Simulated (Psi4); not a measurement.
# CH5Sb (SMILES [H][Sb]([H])[CH3]) at CCSD/def2-SVPD (core potential)

Aim: the vertical electron affinity of CH5Sb at CCSD/def2-SVPD (core potential), from 2 runs. 

Program for the calculation: Psi4 1.11.

1 further run of the same task is left out (set aside as unsound or not needed).

### 1 The molecule

The species is CH5Sb (7 atoms), meant as a singlet with charge 0. SMILES: `[H][Sb]([H])[CH3]`. The shape comes from GFN2-xTB, which is rough for such elements, and wasn't checked as a minimum.

Bond lengths: Sb1–C4 2.158 Å, Sb1–H2 1.697 Å, Sb1–H3 1.697 Å, C4–H5 1.084 Å, C4–H6 1.084 Å, C4–H7 1.084 Å. Angles: Sb1–C4–H5 109.6°, Sb1–C4–H6 110.3°, Sb1–C4–H7 109.6°, H2–Sb1–C4 92.2°, H3–Sb1–C4 92.2°, H5–C4–H6 109.3°, H5–C4–H7 108.7°, H6–C4–H7 109.3°, H2–Sb1–H3 88.5°.

### 2 A single-point energy at CCSD/def2-SVPD (core potential)

job.py reads:

```python
import psi4

psi4.set_memory(1600000000)
psi4.set_num_threads(1)
psi4.core.set_output_file('output.dat', False)

mol = psi4.geometry("""
0 1
Sb
H 1 1.697125
H 1 1.697234 2 88.53146
C 1 2.158432 2 92.21338 3 92.18514
H 4 1.08398 1 109.56454 2 74.34902
H 4 1.083537 5 109.32075 1 121.04168
H 4 1.084018 6 109.32191 5 -118.87213
symmetry c1
""")

psi4.set_options(dict(basis='def2-SVPD', puream=True, e_convergence=1e-09, d_convergence=1e-08, scf_type='pk', num_frozen_docc=5))

e, wfn = psi4.energy('ccsd', molecule=mol, return_wfn=True)
print('E =', round(e, 9))
```

Command:

```sh
$ python job.py
```

output.dat:

```text
[...]
    !!!  WARNING: ECP capability is in beta. Please check occupations closely.  !!!
[...]
  Running in c1 symmetry.
[...]
  Nuclear repulsion =   74.751965544197716
[...]
  Multiplicity = 1
[...]
  Nalpha       = 17
  Nbeta        = 17
[...]
    Number of basis functions: 92
[...]
   @RHF iter   1:  -279.81987799327305   -1.89836e+00   5.57346e-03 DIIS/ADIIS
[...]
   @RHF iter  11:  -279.97750889489924   -1.02887e-11   4.12255e-09 DIIS
[...]
    Orbital Energies [Eh]
    ---------------------
    Doubly Occupied:
       1A    -11.232743     2A     -6.513401     3A     -4.584004
       4A     -4.583744     5A     -4.577989     6A     -1.616089
       7A     -1.615384     8A     -1.609152     9A     -1.609145
      10A     -1.604893    11A     -0.937900    12A     -0.717941
      13A     -0.568580    14A     -0.567635    15A     -0.444904
      16A     -0.428582    17A     -0.343102
[...]
  @RHF Final Energy:  -279.97750889489924
   => Energetics <=
    Nuclear Repulsion Energy =             74.7519655441977164
    One-Electron Energy =                -622.3485718639624338
    Two-Electron Energy =                 267.6190974248655152
    Total Energy =                       -279.9775088948992448
[...]
 Multipole Moments:
 ------------------------------------------------------------------------------------
     Multipole            Electronic (a.u.)      Nuclear  (a.u.)        Total (a.u.)
 ------------------------------------------------------------------------------------
 L = 1.  Multiply by 2.5417464519 to convert [e a0] to [Debye]
 Dipole X            :        -22.8700379           23.1364884            0.2664506
 Dipole Y            :         -1.5903048            1.5081941           -0.0821107
 Dipole Z            :         -1.6437852            1.5591442           -0.0846410
 Magnitude           :                                                    0.2913798
[...]
      * MP2 total energy                      = -280.271610925799052
[...]
      * CCSD total energy                     = -280.309689529479272
```

Standard output:

```text
E = -280.309689529
```

It took 24 s on 1 thread of Intel Xeon Platinum 8488C (Sapphire Rapids), shared host; peak memory 0.68 GiB.

### 3 The doublet anion at the same level

ch5sb.xyz reads:

```xyz
7
CH5Sb
Sb     0.481680     0.855550     1.018360
H      1.866950     0.859560     0.037930
H     -0.182310     2.048230     0.009780
C     -0.424670    -0.735470    -0.124450
H      0.063880    -1.674370     0.109640
H     -0.331280    -0.537570    -1.185660
H     -1.474250    -0.815930     0.134400
```

run.py reads:

```python
import numpy as np
from ase.calculators.psi4 import Psi4
from ase.io import read

atoms = read('ch5sb.xyz')
calc = Psi4(atoms=atoms, method='ccsd', basis='def2-SVPD', memory='1600MB', num_threads=1, charge=-1, multiplicity=2, label='ch5sb', reference='uhf')
calc.psi4.set_options({'puream': True, 'e_convergence': 1e-09, 'd_convergence': 1e-08, 'scf_type': 'pk', 'num_frozen_docc': 5, 'maxiter': 200})
atoms.calc = calc

print(f'energy: {atoms.get_potential_energy():.6f} eV')
```

Command:

```sh
$ python run.py
```

ch5sb.dat:

```text
[...]
    !!!  WARNING: ECP capability is in beta. Please check occupations closely.  !!!
[...]
  Running in c1 symmetry.
[...]
  Nuclear repulsion =   74.751963545535205
[...]
  Multiplicity = 2
[...]
  Nalpha       = 18
  Nbeta        = 17
[...]
    Number of basis functions: 92
[...]
   @UHF iter   1:  -279.59376641176141   -1.52330e+00   7.16373e-03 ADIIS/DIIS
[...]
   @UHF iter  19:  -279.90561707498676   -1.54046e-11   9.15037e-09 DIIS
[...]
   @S^2 Observed:                7.605313500E-01
[...]
    Orbital Energies [Eh]
    ---------------------
    Alpha Occupied:
       1A    -11.045326     2A     -6.321278     3A     -4.392622
       4A     -4.390887     5A     -4.386525     6A     -1.423907
       7A     -1.423482     8A     -1.417910     9A     -1.417047
      10A     -1.413205    11A     -0.761668    12A     -0.534679
      13A     -0.388678    14A     -0.387747    15A     -0.264938
      16A     -0.251625    17A     -0.166964    18A      0.063333
    Alpha Virtual:
      19A      0.231193    20A      0.262526    21A      0.272745
      22A      0.312370    23A      0.320131    24A      0.322566
      25A      0.359079    26A      0.363088    27A      0.393526
[...]
  @UHF Final Energy:  -279.90561707498676
   => Energetics <=
    Nuclear Repulsion Energy =             74.7519635455352045
    One-Electron Energy =                -628.6721794694108212
    Two-Electron Energy =                 274.0145988488888520
    Total Energy =                       -279.9056170749867647
  UHF NO Occupations:
  HONO-2 :   16  A 1.9990114
  HONO-1 :   17  A 1.9964523
[...]
 Multipole Moments:
 ------------------------------------------------------------------------------------
     Multipole            Electronic (a.u.)      Nuclear  (a.u.)        Total (a.u.)
 ------------------------------------------------------------------------------------
 L = 1.  Multiply by 2.5417464519 to convert [e a0] to [Debye]
 Dipole X            :          9.1120650           -8.7122646            0.3998005
 Dipole Y            :         16.0996911          -15.3930765            0.7066146
 Dipole Z            :         15.5610498          -15.0715766            0.4894733
 Magnitude           :                                                    0.9480130
[...]
      * MP2 total energy                      = -280.220847185339323
[...]
      * CCSD total energy                     = -280.257221227565196
```

On the terminal:

```text
energy: -7626.187433 eV
```

Wall time 87 s (1 thread of Intel Xeon Platinum 8488C (Sapphire Rapids), shared host); peak memory 0.69 GiB.

### 4 Outcome

Level: CCSD/def2-SVPD (core potential), 5 core orbitals frozen.

```
                                                                 quantity          value
                                              singlet CH5Sb: total energy  -280.30969 Eh
                       singlet CH5Sb: HOMO energy (Hartree–Fock orbitals)       -9.34 eV
                       singlet CH5Sb: LUMO energy (Hartree–Fock orbitals)        2.13 eV
                     singlet CH5Sb: HOMO–LUMO gap (Hartree–Fock orbitals)       11.47 eV
               singlet CH5Sb: correlation energy (5 core orbitals frozen)     -332.2 mEh
                                             singlet CH5Sb: T1 diagnostic          0.010
                                              doublet anion: total energy  -280.25722 Eh
doublet anion: HOMO energy (Hartree–Fock orbitals) (highest over α and β)        1.72 eV
 doublet anion: LUMO energy (Hartree–Fock orbitals) (lowest over α and β)        6.29 eV
               doublet anion: correlation energy (5 core orbitals frozen)     -351.6 mEh
                         doublet anion: ⟨S²⟩ of the reference determinant          0.761
                                             doublet anion: T1 diagnostic          0.019
                        vertical electron affinity (to the doublet anion)      -1.428 eV
```

What this shows: The anion lies 1.43 eV (33 kcal/mol) above the neutral: the electron isn't bound at this level, and such a value depends on the basis. The HOMO (doublet anion) lies at positive energy, 1.72 eV: the electron is unbound at this level or held by a compact basis; values depend on the basis.
